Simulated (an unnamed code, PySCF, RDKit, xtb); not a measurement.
**Solving C3H7BeF, step by step**

Only the formula C3H7BeF is given. Aim: find the structure of lowest free energy at 400 K, then its properties.

Plan: many cheap relaxations first (GFN2-xTB), then density-functional screening, relaxation at B3LYP-D3(BJ)/def2-SVP, vibrations and a final energy. The numbers are computed, not measured.

4 further runs of the same task are left out: 4 set aside as unsound or not needed.

### 1 Possible bonding patterns

All bonding patterns within simple valence rules are listed by program: one Lewis structure each, at most two rings and one unusual centre or charged pair. O–O, O–halogen and N–halogen bonds and N–N–N chains are not drawn. That gives 14 candidates.

```tsv
label	SMILES	spin
c030	[CH3][Be][CH2]CF	singlet
c045	CC[CH2][Be][F]	singlet
c210	[CH2+][Be-]([F])[CH2]C	singlet
c291	C[CH](C)[Be][F]	singlet
c297	[CH2+][Be-]([CH3])[CH2]F	singlet
c342	[BeH][CH2]CCF	singlet
c407	C[CH2][Be][CH2]F	singlet
c441	[BeH][C@H](C)CF	singlet
c562	C[CH+][Be-]([CH3])[F]	singlet
c626	[CH3][Be-]([CH3])[CH+]F	singlet
c645	[BeH][C@H](F)CC	singlet
c683	[BeH][CH2][C@H](C)F	singlet
c734	[CH3][Be][C@H](C)F	singlet
c920	[BeH][C](C)(C)F	singlet
```

Candidates are built by distance geometry, with a force field where one applies, in up to four conformers (letters a to d).

### 2 First filter: tight binding

All 24 starts are relaxed the same way. One of them, c645b (enumerated, embedded by distance geometry and UFF), in full:

start.xyz

```xyz
12
c645b
C      0.056196    -0.557075    -0.085600
C     -1.164374     0.147624    -0.588441
C     -0.807453     1.490171    -1.177551
Be     0.691542     0.491459     1.089728
F      0.843966    -0.990860    -1.167299
H      1.281043     0.754317     1.419736
H     -0.237086    -1.497048     0.472684
H     -1.886478     0.277684     0.277457
H     -1.694345    -0.458891    -1.397558
H     -1.746738     2.003567    -1.531645
H     -0.289975     2.104680    -0.401484
H     -0.180500     1.368573    -2.038717
```

The run is started by

```console
$ xtb start.xyz --gfn 2 --opt
```

What it wrote, cut to the lines that bear on the results:

```text
* xtb version 6.7.1
[...]
          :  # basis functions                  27          :
[...]
          :  # electrons                        28          :
[...]
          :  Hamiltonian                  GFN2-xTB          :
[...]
          :  net charge                          0          :
          :  unpaired electrons                  0          :
[...]
   *** convergence criteria satisfied after 31 iterations ***
[...]
   *** GEOMETRY OPTIMIZATION CONVERGED AFTER 27 ITERATIONS ***
[...]
   *** convergence criteria satisfied after 3 iterations ***
[...]
         ::                     SUMMARY                     ::
         :::::::::::::::::::::::::::::::::::::::::::::::::::::
         :: total energy             -15.396952737846 Eh    ::
         :: gradient norm              0.000451451666 Eh/a0 ::
         :: HOMO-LUMO gap              5.663682784205 eV    ::
         ::.................................................::
         :: SCC energy               -15.553710316467 Eh    ::
         :: -> isotropic ES           -0.031385368480 Eh    ::
         :: -> anisotropic ES          0.003058486535 Eh    ::
         :: -> anisotropic XC         -0.002416353252 Eh    ::
         :: -> dispersion             -0.005525500141 Eh    ::
         :: repulsion energy           0.156757578621 Eh    ::
         :: add. restraining           0.000000000000 Eh    ::
         :: total charge               0.000000000000 e     ::
         :::::::::::::::::::::::::::::::::::::::::::::::::::::
[...]
        14        2.0000           -0.3770680             -10.2605 (HOMO)
        15                         -0.1689315              -4.5969 (LUMO)
[...]
          | TOTAL ENERGY              -15.396952737846 Eh   |
          | GRADIENT NORM               0.000451451666 Eh/α |
          | HOMO-LUMO GAP               5.663682784205 eV   |
           -------------------------------------------------
[...]
```

### 3 Distinct minima at GFN2-xTB

21 of the 24 relaxations converged; 6 ended on a minimum already found. 15 distinct structures remain:

```tsv
label	start	SMILES after	spin	energy (kcal/mol)	note
c045a	drawn	CC[CH2][Be][F]	singlet	0.0	
c045b	drawn	CC[CH2][Be][F]	singlet	0.7	
c291a	drawn	C[CH](C)[Be][F]	singlet	3.1	
c683a	drawn	[CH3][CH]1[CH2][BeH][F]1 ‡	singlet	25.4	bonds changed
c920a	drawn	[CH3][C]1([CH3])[BeH][F]1 ‡	singlet	27.4	bonds changed
c342b	drawn	[BeH]1[CH2][CH2][CH2][F]1 ‡	singlet	28.9	bonds changed
c645b	drawn	[CH3][CH2][CH]1[BeH][F]1 ‡	singlet	30.1	bonds changed
c441b	drawn	[CH3][CH]1[BeH][F][CH2]1 ‡	singlet	30.4	bonds changed
c645c	drawn	[CH3][CH2][CH]1[BeH][F]1 ‡	singlet	31.1	bonds changed
c645a	drawn	[CH3][CH2][CH]1[BeH][F]1 ‡	singlet	31.5	bonds changed
c342a	drawn	[BeH][CH2]CCF	singlet	38.4	
c030a	drawn	[CH3][Be]1[CH2][CH2][F]1 ‡	singlet	58.9	bonds changed
c626a	drawn	[CH3][Be]1[F][CH]1[CH3] ‡	singlet	61.1	bonds changed
c030b	drawn	[CH3][Be][CH2]CF	singlet	65.0	
c407a	drawn	[CH3][CH2][Be]1[CH2][F]1 ‡	singlet	67.5	bonds changed
```

‡ marks the bonded skeleton alone, with all bonds drawn single: no Lewis structure was assigned that passes a check against the bond lengths.

### 4 Single points on the low minima

A choice of the minima (the low ones first, few conformers of a pattern, up to a cap) and the lowest that fell apart get a single point at r2SCAN-D4/def2-SVP on the tight-binding geometry, and one at HF/STO-3G for comparison. The lowest singlets are also tried as triplets at the same geometry (label ending in t). The first, c045a:

input.yaml

```yaml
crystal:
  periodic: [false, false, false]
  atoms:
    - {symbol: C, position_ang: [1.903834, -3.950450, 0.860975]}
    - {symbol: C, position_ang: [0.545382, -3.398628, 0.448605]}
    - {symbol: C, position_ang: [0.568150, -1.865061, 0.312183]}
    - {symbol: Be, position_ang: [1.893350, -1.338993, -0.670782]}
    - {symbol: F, position_ang: [2.968171, -0.964881, -1.443755]}
    - {symbol: H, position_ang: [2.653933, -3.702351, 0.109718]}
    - {symbol: H, position_ang: [2.217214, -3.519712, 1.809173]}
    - {symbol: H, position_ang: [1.869243, -5.032796, 0.969954]}
    - {symbol: H, position_ang: [-0.200690, -3.695793, 1.192583]}
    - {symbol: H, position_ang: [0.254521, -3.848355, -0.502922]}
    - {symbol: H, position_ang: [-0.427323, -1.564544, -0.024160]}
    - {symbol: H, position_ang: [0.624398, -1.465533, 1.330070]}
basis:
  gaussian: {orbitals: def2-SVP}
hamiltonian: {xc: r2scan, dispersion: d4}
scf: {lower_state_search: off}
```

The run is started by

```console
$ dft run input.yaml --threads 2 --pin off --max-ram 4350MiB --events-out events.jsonl --progress --plain --runs-dir runs
```

What it wrote, cut to the lines that bear on the results:

```text
Warning: RAYON_NUM_THREADS=2 ignored (pool sized by the plan → 2); use --threads N
Functional definition: r2SCAN
  name "r2SCAN"
[...]
1162 factors; their error is unknown
[...]
mean field -6337.18729098 eV, -232.8873374437 hartree, gradient 2.9e-6 eV, S^2 0.000000; 0 other end points of the search recorded, 0 dependent functions left out
reference -6337.18730560 eV, -232.8873379810 hartree; 19, 19 occupied and 81, 81 virtual orbitals, 1162 factors
Total energy: -6337.23725724 eV, -232.8891736697 hartree
Checks for a lower state left out: stability, starts, cluster_reference, orbital_swaps, neighbouring_geometries, increment
```

It took 4.5 s on 2 threads of AMD EPYC (Zen 3), shared host.

Relative energies in kcal/mol, each column from its lowest structure that stays in one piece:

```tsv
label	SMILES	spin	GFN2-xTB	HF/STO-3G	r2SCAN-D4/def2-SVP
c045b	CC[CH2][Be][F]	singlet	0.7	0.0	0.0
c045a	CC[CH2][Be][F]	singlet	0.0	0.7	0.2
c291a	C[CH](C)[Be][F]	singlet	3.1	2.7	2.9
c683a	[CH3][CH]1[CH2][BeH][F]1 ‡	singlet	25.4	36.2	59.7
c342b	[BeH]1[CH2][CH2][CH2][F]1 ‡	singlet	28.9	30.1	62.6
c920a	[CH3][C]1([CH3])[BeH][F]1 ‡	singlet	27.4	49.8	66.3
c291at	C[CH](C)[Be][F]	triplet	–	–	145.3
c045bt	CC[CH2][Be][F]	triplet	–	–	152.5
```

‡ marks the bonded skeleton alone, with all bonds drawn single: no Lewis structure was assigned that passes a check against the bond lengths.

### 5 Relaxing the best candidates

3 candidates are relaxed at B3LYP-D3(BJ)/def2-SVP (chosen among the lowest in one piece). The first, c045b:

input.yaml

```yaml
crystal:
  periodic: [false, false, false]
  atoms:
    - {symbol: C, position_ang: [0.823706, -3.805899, 0.554448]}
    - {symbol: C, position_ang: [-0.253323, -2.754880, 0.296673]}
    - {symbol: C, position_ang: [-0.088433, -1.538069, 1.228914]}
    - {symbol: Be, position_ang: [-1.241835, -0.268731, 0.990279]}
    - {symbol: F, position_ang: [-2.158237, 0.736737, 0.781554]}
    - {symbol: H, position_ang: [0.777669, -4.153257, 1.584679]}
    - {symbol: H, position_ang: [1.813117, -3.387623, 0.378994]}
    - {symbol: H, position_ang: [0.692117, -4.662673, -0.103130]}
    - {symbol: H, position_ang: [-0.196955, -2.437643, -0.746494]}
    - {symbol: H, position_ang: [-1.235468, -3.207289, 0.446185]}
    - {symbol: H, position_ang: [0.943344, -1.196008, 1.097416]}
    - {symbol: H, position_ang: [-0.092794, -1.936619, 2.248423]}
basis:
  gaussian:
    orbitals: def2-SVP
hamiltonian:
  xc: {name: B3LYP}
  dispersion: d3bj
scf:
  lower_state_search: off
relax:
  f_tol: 0.003
```

The run is started by

```console
$ dft run input.yaml --threads 2 --pin off --max-ram 4350MiB --events-out events.jsonl --progress --plain --runs-dir runs
```

What it wrote, cut to the lines that bear on the results:

```text
Warning: RAYON_NUM_THREADS=2 ignored (pool sized by the plan → 2); use --threads N
[...]
Functional definition: B3LYP
  name "B3LYP"
[...]
1152 factors; integrals over basis functions are off by at most 3.5e-4 eV
[...]
mean field -6341.20741687 eV, -233.0350743451 hartree, gradient 4.1e-6 eV, S^2 0.000000; 0 other end points of the search recorded, 0 dependent functions left out
[...]
Atom 8 at    -0.192490    -2.448115    -0.765774 Å, force    -0.000024     0.000171    -0.000183 eV/Å
Atom 9 at    -1.242858    -3.208207     0.422903 Å, force    -0.000239     0.000343    -0.000192 eV/Å
Atom 10 at     0.915253    -1.095909     1.082724 Å, force     0.000159     0.000245    -0.000431 eV/Å
Atom 11 at    -0.134115    -1.852892     2.266995 Å, force    -0.000191    -0.000164     0.000140 eV/Å
Dipole moment:     0.182676    -0.199338     0.034823 e Å
Checks for a lower state left out: stability, starts, cluster_reference, orbital_swaps, neighbouring_geometries, increment
```

Wall time 60 s (2 threads of AMD EPYC (Zen 3), shared host).

Energy change by step (eV): 0.0000, -0.0852, -0.0906, -0.0909, -0.0910, -0.0910, -0.0911.

After the run. Bond lengths: C1–C2 1.529 Å, C2–C3 1.542 Å, C3–Be4 1.671 Å, Be4–F5 1.388 Å, C1–H6 1.103 Å, C1–H7 1.103 Å, C1–H8 1.102 Å, C2–H9 1.105 Å, C2–H10 1.105 Å, C3–H11 1.109 Å, C3–H12 1.109 Å. Some angles: C1–C2–C3 113.3°, C2–C3–Be4 116.9°, C3–Be4–F5 179.6°, C1–C2–H9 109.1°, C1–C2–H10 109.1°, C3–C2–H9 109.8°, C3–C2–H10 109.8°, C2–C1–H6 111.0°, C2–C1–H7 111.0°, C2–C1–H8 111.9°.

### 6 The relaxed candidates

```tsv
label	spin	r2SCAN-D4/def2-SVP (kcal/mol)	B3LYP-D3(BJ)/def2-SVP, relaxed (kcal/mol)	time
c045a	singlet	0.2	0.0	78 s
c045b	singlet	0.0	0.1	60 s
c291a	singlet	2.9	2.5	41 s
```

c045a: Bond lengths: C1–C2 1.529 Å, C2–C3 1.541 Å, C3–Be4 1.674 Å, Be4–F5 1.389 Å, C1–H6 1.105 Å, C1–H7 1.103 Å, C1–H8 1.102 Å, C2–H9 1.105 Å, C2–H10 1.105 Å, C3–H11 1.107 Å, C3–H12 1.109 Å. Some angles: C1–C2–C3 113.1°, C2–C3–Be4 116.4°, C3–Be4–F5 178.7°, C1–C2–H9 109.0°, C1–C2–H10 109.1°, C3–C2–H9 110.2°, C3–C2–H10 109.7°, C2–C1–H6 111.3°, C2–C1–H7 111.2°, C2–C1–H8 112.0°.

c045b: Bond lengths: C1–C2 1.529 Å, C2–C3 1.542 Å, C3–Be4 1.671 Å, Be4–F5 1.388 Å, C1–H6 1.103 Å, C1–H7 1.103 Å, C1–H8 1.102 Å, C2–H9 1.105 Å, C2–H10 1.105 Å, C3–H11 1.109 Å, C3–H12 1.109 Å. Some angles: C1–C2–C3 113.3°, C2–C3–Be4 116.9°, C3–Be4–F5 179.6°, C1–C2–H9 109.1°, C1–C2–H10 109.1°, C3–C2–H9 109.8°, C3–C2–H10 109.8°, C2–C1–H6 111.0°, C2–C1–H7 111.0°, C2–C1–H8 111.9°.

c291a: Bond lengths: C1–C2 1.541 Å, C2–C3 1.541 Å, C2–Be4 1.680 Å, Be4–F5 1.388 Å, C1–H6 1.103 Å, C1–H7 1.104 Å, C1–H8 1.106 Å, C2–H9 1.110 Å, C3–H10 1.103 Å, C3–H11 1.106 Å, C3–H12 1.104 Å. Some angles: C1–C2–C3 111.0°, C1–C2–Be4 112.7°, C3–C2–Be4 112.7°, C2–Be4–F5 179.5°, C1–C2–H9 107.5°, C3–C2–H9 107.5°, Be4–C2–H9 105.0°, C2–C1–H6 112.4°, C2–C1–H7 111.5°, C2–C1–H8 111.4°.

### 7 Vibrations and thermal terms

The lowest few in one piece go on as finalists. Harmonic vibrations at B3LYP-D3(BJ)/def2-SVP test each finalist and give the zero-point energy and the thermal terms. The first, c045a:

input.yaml

```yaml
crystal:
  periodic: [false, false, false]
  atoms:
    - {symbol: C, position_ang: [1.882817, -4.022441, 0.927444]}
    - {symbol: C, position_ang: [0.570638, -3.413723, 0.433460]}
    - {symbol: C, position_ang: [0.630457, -1.879562, 0.297483]}
    - {symbol: Be, position_ang: [1.814746, -1.268361, -0.715873]}
    - {symbol: F, position_ang: [2.777609, -0.737405, -1.565342]}
    - {symbol: H, position_ang: [2.713078, -3.807989, 0.230049]}
    - {symbol: H, position_ang: [2.167406, -3.611369, 1.910674]}
    - {symbol: H, position_ang: [1.816601, -5.117353, 1.030215]}
    - {symbol: H, position_ang: [-0.242244, -3.703445, 1.123872]}
    - {symbol: H, position_ang: [0.306860, -3.863536, -0.540494]}
    - {symbol: H, position_ang: [-0.350463, -1.491565, -0.039862]}
    - {symbol: H, position_ang: [0.782679, -1.430349, 1.300015]}
basis:
  gaussian: {orbitals: def2-SVP}
phonons: {}
scf: {lower_state_search: "off"}
hamiltonian: {xc: {name: B3LYP}, dispersion: d3bj}
```

The run is started by

```console
$ dft run input.yaml --threads 2 --pin off --max-ram 4350MiB --events-out events.jsonl --progress --plain --runs-dir runs
```

What it wrote, cut to the lines that bear on the results:

```text
Warning: RAYON_NUM_THREADS=2 ignored (pool sized by the plan → 2); use --threads N
[... 2 set-up lines as earlier in the session ...]
[...]
1150 factors; integrals over basis functions are off by at most 3.4e-4 eV
[...]
mean field -6341.29365332 eV, -233.0382434762 hartree, gradient 9.0e-6 eV, S^2 0.000000; 0 other end points of the search recorded, 0 dependent functions left out
[...]
Atom 11 at     0.782679    -1.430349     1.300015 Å, force    -0.000182    -0.000181    -0.000233 eV/Å
Dipole moment:    -0.209655    -0.120835     0.185236 e Å
Vibrations: 77.96 118.95 265.64 295.86 331.81 450.40 585.36 667.64 801.53 881.97 991.42 1016.16 1072.43 1195.06 1214.90 1296.63 1353.22 1400.58 1414.26 1438.08 1465.78 1473.14 1484.58 2988.18 3009.41 3012.10 3033.30 3048.68 3084.69 3106.25 cm⁻¹, zero-point energy 2.639374 eV
Checks for a lower state left out: stability, starts, cluster_reference, orbital_swaps, neighbouring_geometries, increment
```

It took 7.4 min on 2 threads of AMD EPYC (Zen 3), shared host.

### 8 Zero-point energy and free-energy terms

At 400 K and 1 atm, ideal gas, rigid rotor and harmonic oscillator:

```tsv
label	SMILES	spin	point group	lowest mode (cm⁻¹)	zero-point (kcal/mol)	G − E (kcal/mol)
c045a	CC[CH2][Be][F]	singlet	C1	78	60.9	33.0
c045b	CC[CH2][Be][F]	singlet	Cs	82	60.9	33.6
c291a	C[CH](C)[Be][F]	singlet	Cs	105	60.7	33.5
```

Chiral structures get −RT ln 2 for their mirror image.

### 9 The final energy

Each finalist gets a single point at CCSD(T)/def2-SVP + MP2/def2-TZVPP - MP2/def2-SVP.

c045a, CCSD(T)/def2-SVP:

Edit input.yaml of step 7 so:

```diff
@@ -1 +1,4 @@
+basis:
+  gaussian:
+    orbitals: def2-SVP
 crystal:
@@ -15,6 +18,4 @@
     - {symbol: H, position_ang: [0.782679, -1.430349, 1.300015]}
-basis:
-  gaussian: {orbitals: def2-SVP}
-phonons: {}
-scf: {lower_state_search: "off"}
-hamiltonian: {xc: {name: B3LYP}, dispersion: d3bj}
+correlation:
+  method: ccsd_t
+  frozen_orbitals: {F: 1, C: 1, Be: 0, H: 0}
```

The run is started by

```console
$ dft run input.yaml --threads 2 --pin off --max-ram 4350MiB --events-out events.jsonl --progress --plain --runs-dir runs
```

What it wrote, cut to the lines that bear on the results:

```text
Warning: RAYON_NUM_THREADS=2 ignored (pool sized by the plan → 2); use --threads N
Functional definition: HF
  name "HF"
[...]
1062 factors; integrals over basis functions are off by at most 1.1e-3 eV
[...]
mean field -6303.70367231 eV, -231.6568371534 hartree, gradient 1.3e-6 eV, S^2 0.000000; 0 other end points of the search recorded, 0 dependent functions left out
4 core orbitals not correlated: weight in the atoms' cores, before any rotation towards them, 1.000 or more for the frozen orbitals, at most 0.000 for the correlated occupied ones
reference -6303.70367231 eV, -231.6568371534 hartree; 15, 15 occupied and 81, 81 virtual orbitals, 1062 factors
second order -17.81413908 eV of doubles, -0.00000000 eV of singles
cycle   1  -18.56010295 eV  change   -7.5e-1 eV  update   9.1e-2
[...]
cycle   8  -19.08643818 eV  change    3.2e-5 eV  update   3.1e-5
perturbative correction -0.46070788 eV, -0.0169307023 hartree
Total energy: -6323.25081836 eV, -232.3751815214 hartree
```

Run time: 25 s. Hardware: 2 threads of AMD EPYC (Zen 3), shared host; peak memory 0.49 GiB.

### 10 c045a at MP2/def2-TZVPP

input.yaml

```yaml
crystal:
  periodic: [false, false, false]
  atoms:
    - symbol: C
      position_ang: [1.882817, -4.022441, 0.927444]
    - symbol: C
      position_ang: [0.570638, -3.413723, 0.433460]
    - symbol: C
      position_ang: [0.630457, -1.879562, 0.297483]
    - symbol: Be
      position_ang: [1.814746, -1.268361, -0.715873]
    - symbol: F
      position_ang: [2.777609, -0.737405, -1.565342]
    - symbol: H
      position_ang: [2.713078, -3.807989, 0.230049]
    - symbol: H
      position_ang: [2.167406, -3.611369, 1.910674]
    - symbol: H
      position_ang: [1.816601, -5.117353, 1.030215]
    - symbol: H
      position_ang: [-0.242244, -3.703445, 1.123872]
    - symbol: H
      position_ang: [0.306860, -3.863536, -0.540494]
    - symbol: H
      position_ang: [-0.350463, -1.491565, -0.039862]
    - symbol: H
      position_ang: [0.782679, -1.430349, 1.300015]
basis:
  gaussian:
    orbitals: def2-TZVPP
correlation:
  method: mp2
  frozen_orbitals: {F: 1, C: 1, Be: 0, H: 0}
```

The run is started by

```console
$ dft run input.yaml --threads 2 --pin off --max-ram 4350MiB --events-out events.jsonl --progress --plain --runs-dir runs
```

What it wrote, cut to the lines that bear on the results:

```text
Warning: RAYON_NUM_THREADS=2 ignored (pool sized by the plan → 2); use --threads N
[... 2 set-up lines as earlier in the session ...]
[...]
1457 factors; integrals over basis functions are off by at most 9.8e-4 eV
[...]
mean field -6311.13140080 eV, -231.9298011407 hartree, gradient 4.3e-6 eV, S^2 0.000000; 0 other end points of the search recorded, 0 dependent functions left out
4 core orbitals not correlated: weight in the atoms' cores, before any rotation towards them, 1.000 or more for the frozen orbitals, at most 0.000 for the correlated occupied ones
reference -6311.13140080 eV, -231.9298011407 hartree; 15, 15 occupied and 222, 222 virtual orbitals, 1457 factors
second order -23.21853850 eV of doubles, -0.00000000 eV of singles
Total energy: -6334.34993930 eV, -232.7830666926 hartree
```

Run time: 16 s. Hardware: 2 threads of AMD EPYC (Zen 3), shared host; peak memory 0.55 GiB.

### 11 c045b at CCSD(T)/def2-SVP

input.yaml

```yaml
crystal:
  periodic: [false, false, false]
  atoms:
    - symbol: C
      position_ang: [0.822137, -3.828394, 0.549550]
    - symbol: C
      position_ang: [-0.241057, -2.760273, 0.293135]
    - symbol: C
      position_ang: [-0.098816, -1.526876, 1.207694]
    - symbol: Be
      position_ang: [-1.215468, -0.301066, 1.000985]
    - symbol: F
      position_ang: [-2.138829, 0.722200, 0.835462]
    - symbol: H
      position_ang: [0.774560, -4.190503, 1.590301]
    - symbol: H
      position_ang: [1.835295, -3.422898, 0.389430]
    - symbol: H
      position_ang: [0.699295, -4.699022, -0.115466]
    - symbol: H
      position_ang: [-0.192490, -2.448115, -0.765774]
    - symbol: H
      position_ang: [-1.242858, -3.208207, 0.422903]
    - symbol: H
      position_ang: [0.915253, -1.095909, 1.082724]
    - symbol: H
      position_ang: [-0.134115, -1.852892, 2.266995]
basis:
  gaussian: {orbitals: def2-SVP}
correlation: {method: ccsd_t, frozen_orbitals: {F: 1, C: 1, Be: 0, H: 0}}
```

The run is started by

```console
$ dft run input.yaml --threads 2 --pin off --max-ram 4350MiB --events-out events.jsonl --progress --plain --runs-dir runs
```

What it wrote, cut to the lines that bear on the results:

```text
Warning: RAYON_NUM_THREADS=2 ignored (pool sized by the plan → 2); use --threads N
[... 2 set-up lines as earlier in the session ...]
[...]
1063 factors; integrals over basis functions are off by at most 1.4e-3 eV
[...]
mean field -6303.71366604 eV, -231.6572044163 hartree, gradient 1.2e-6 eV, S^2 0.000000; 0 other end points of the search recorded, 0 dependent functions left out
4 core orbitals not correlated: weight in the atoms' cores, before any rotation towards them, 1.000 or more for the frozen orbitals, at most 0.000 for the correlated occupied ones
reference -6303.71366604 eV, -231.6572044163 hartree; 15, 15 occupied and 81, 81 virtual orbitals, 1063 factors
second order -17.81054384 eV of doubles, -0.00000000 eV of singles
cycle   1  -18.55721059 eV  change   -7.5e-1 eV  update   9.1e-2
[...]
cycle   8  -19.08276082 eV  change    3.1e-5 eV  update   3.1e-5
perturbative correction -0.45991897 eV, -0.0169017106 hartree
Total energy: -6323.25634583 eV, -232.3753846521 hartree
```

Wall time 25 s (2 threads of AMD EPYC (Zen 3), shared host); peak memory 0.48 GiB.

[end of part 1 of 2]
